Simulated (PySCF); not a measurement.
# One shape, several levels: SiHI3 (triiodosilane)

Aim: a comparison of 3 runs (HF/def2-SVP, BLYP/STO-3G, MP2/def2-SVP) of SiHI3 (triiodosilane). 

The calculation is run with PySCF 2.14.0.

## 1. Starting point

The species is SiHI3 (5 atoms), meant as a singlet with charge 0. SMILES: `I[SiH](I)I`. The coordinates come from a PBE0-D4/def2-TZVP relaxation.

Bond lengths: I1–Si2 2.426 Å, Si2–I3 2.426 Å, Si2–I4 2.426 Å, Si2–H5 1.476 Å. Angles: I1–Si2–I3 110.6°, I1–Si2–I4 110.6°, I3–Si2–I4 110.6°, I1–Si2–H5 108.3°, I3–Si2–H5 108.3°, I4–Si2–H5 108.3°.

## 2. Energy and forces at HF/def2-SVP (core potential) (run 1)

File input.py:

```python
from pyscf import gto

molecule = gto.Mole()
molecule.atom = '''
I   -1.426940  -0.066360   1.904060
Si   0.055860   0.151940  -0.003930
I    1.948980  -1.350390   0.209480
I   -1.142650  -0.272080  -2.070450
H    0.564740   1.536890  -0.039160
'''
molecule.max_memory = 1860
molecule.basis = 'def2-svp'
molecule.ecp = {'I': 'def2-svp'}
molecule.charge = 0
molecule.verbose = 3
molecule.build()

mf = molecule.RHF()
mf.conv_tol = 1e-10
mf.kernel()
if not mf.converged:
    mf = mf.newton().run(mf.mo_coeff, mf.mo_occ)

energy = mf.e_tot
print('E(%s) = %.9f' % ('HF', energy))
grad = mf.nuc_grad_method().kernel()
mf.analyze()
```

Command:

```bash
$ OMP_NUM_THREADS=1 python input.py
```

Log:

```text
converged SCF energy = -1179.49392151397
[... 14 lines left out ...]
MO #5   energy= -6.240156554148    occ= 2
[... 11 lines left out ...]
MO #17  energy= -4.34863575703279  occ= 2
[... 11 lines left out ...]
MO #29  energy= -2.28641968116954  occ= 2
[... 11 lines left out ...]
MO #41  energy= -0.40495997931009  occ= 2
[... 11 lines left out ...]
MO #53  energy= 0.40485132058889   occ= 0
[... 11 lines left out ...]
MO #65  energy= 0.581870687312159  occ= 0
[... 11 lines left out ...]
MO #77  energy= 0.736123358277649  occ= 0
[... 11 lines left out ...]
MO #89  energy= 2.3553055121484    occ= 0
[... 11 lines left out ...]
MO #101 energy= 56.5722449329285   occ= 0
[... 6 lines left out ...]
Dipole moment(X, Y, Z, Debye):  0.22861,  0.62070, -0.01620
```

Run time: 14 s. Hardware: 1 thread of Arm Neoverse V2, shared host; peak memory 0.22 GiB.

## 3. Energy and gradient at BLYP/STO-3G (run 2)

File run.py:

```python
from pyscf import gto, dft

mol = gto.M(
    atom='''
I     -2.696526    -0.125402     3.598152
Si     0.105560     0.287125    -0.007427
I      3.683038    -2.551867     0.395860
I     -2.159296    -0.514157    -3.912583
H      1.067204     2.904301    -0.074002
''',
    basis='sto-3g',
    verbose=4,
    unit='bohr',
    max_memory=1860,
    spin=0,
)

myscf = dft.RKS(mol)
myscf.xc = 'blyp'
myscf.grids.level = 5
myscf.conv_tol = 1e-10
myscf.kernel()
if not myscf.converged:
    myscf = myscf.newton().run(myscf.mo_coeff, myscf.mo_occ)

e_tot = myscf.e_tot
print(f'total energy: {e_tot:.8f} hartree')
grad = myscf.nuc_grad_method().kernel()
dip = myscf.dip_moment()
pop, q = myscf.mulliken_pop()
```

Command:

```bash
$ OMP_NUM_THREADS=1 python run.py
```

Log:

```text
PySCF version 2.14.0

[... 71 lines left out ...]
converged SCF energy = -20844.9191192073
total energy: -20844.91911921 hartree
[... 12 lines left out ...]
Dipole moment(X, Y, Z, Debye):  0.48446,  1.31732, -0.03404
[... 97 lines left out ...]
charge of    4H =     -0.07364
```

Run time: 25 s. Hardware: 1 thread of Arm Neoverse V2, shared host; peak memory 0.89 GiB.

## 4. Energy and gradient at MP2/def2-SVP (core potential) (run 3)

File job.py:

```python
from pyscf import gto, scf, mp

mol = gto.Mole()
mol.atom = [
    ('I', (-1.426940, -0.066360, 1.904060)),
    ('Si', (0.055860, 0.151940, -0.003930)),
    ('I', (1.948980, -1.350390, 0.209480)),
    ('I', (-1.142650, -0.272080, -2.070450)),
    ('H', (0.564740, 1.536890, -0.039160)),
]
mol.basis = 'def2-svp'
mol.max_memory = 1860
mol.ecp = {'I': 'def2-svp'}
mol.verbose = 4
mol.build()

mf = scf.RHF(mol)
mf.conv_tol = 1e-10
mf.kernel()
if not mf.converged:
    mf = mf.newton().run(mf.mo_coeff, mf.mo_occ)

pt = mp.MP2(mf, frozen=17).run()
energy = pt.e_tot
print('E(%s) = %.9f' % ('MP2', energy))
grad = pt.nuc_grad_method().kernel()
mf.analyze()
```

Command:

```bash
$ OMP_NUM_THREADS=1 python job.py
```

Log:

```text
PySCF version 2.14.0

[... 84 lines left out ...]
One-electron Energy =                -2942.128593759085106
[... 14 lines left out ...]
MO #10  energy= -5.59574256705061  occ= 2
[... 12 lines left out ...]
MO #23  energy= -2.29662216039629  occ= 2
[... 12 lines left out ...]
MO #36  energy= -0.687353956756894 occ= 2
[... 12 lines left out ...]
MO #49  energy= 0.153777611947358  occ= 0
[... 12 lines left out ...]
MO #62  energy= 0.548260302097381  occ= 0
[... 12 lines left out ...]
MO #75  energy= 0.710636507191308  occ= 0
[... 12 lines left out ...]
MO #88  energy= 1.83734599678622   occ= 0
[... 12 lines left out ...]
MO #101 energy= 56.5722449329285   occ= 0
[... 109 lines left out ...]
Dipole moment(X, Y, Z, Debye):  0.22861,  0.62070, -0.01620
```

It took 26 s on 1 thread of Arm Neoverse V2, shared host; peak memory 1 GiB.

## 5. Overview of the runs

```
run                          level  core potential  integration grid    energy (Eh)  dipole moment (D) of the reference  HOMO energy (eV)  LUMO energy (eV)  wall time
  1   HF/def2-SVP (core potential)        def2-svp                 –   -1179.493922                                0.66            -10.10              1.30       14 s
  2                    BLYP/STO-3G               –                 5  -20844.919119                                1.40             -3.99              0.38       25 s
  3  MP2/def2-SVP (core potential)        def2-svp                 –   -1179.942881                                0.66            -10.10              1.30       26 s
```

## 6. Summary of results

| quantity | value |
| --- | --- |
| run 3: total energy | -1179.94288 Eh |
| run 3: dipole moment (Hartree–Fock density) | 0.66 D |
| run 3: HOMO energy (Hartree–Fock orbitals) | -10.10 eV |
| run 3: LUMO energy (Hartree–Fock orbitals) | 1.30 eV |
| run 3: HOMO–LUMO gap (Hartree–Fock orbitals) | 11.40 eV |
| run 3: correlation energy (17 core orbitals frozen) | -449.0 mEh |
| run 3: largest force on an atom | 0.234 eV/Å |

Some runs of one species differ in core potentials or relativity; totals across that change don't compare. In run 2 the basis is minimal, so the values are rough. In run 2 relativity is left out where basis or elements ask for it. All runs together took 66 s, the longest 26 s.
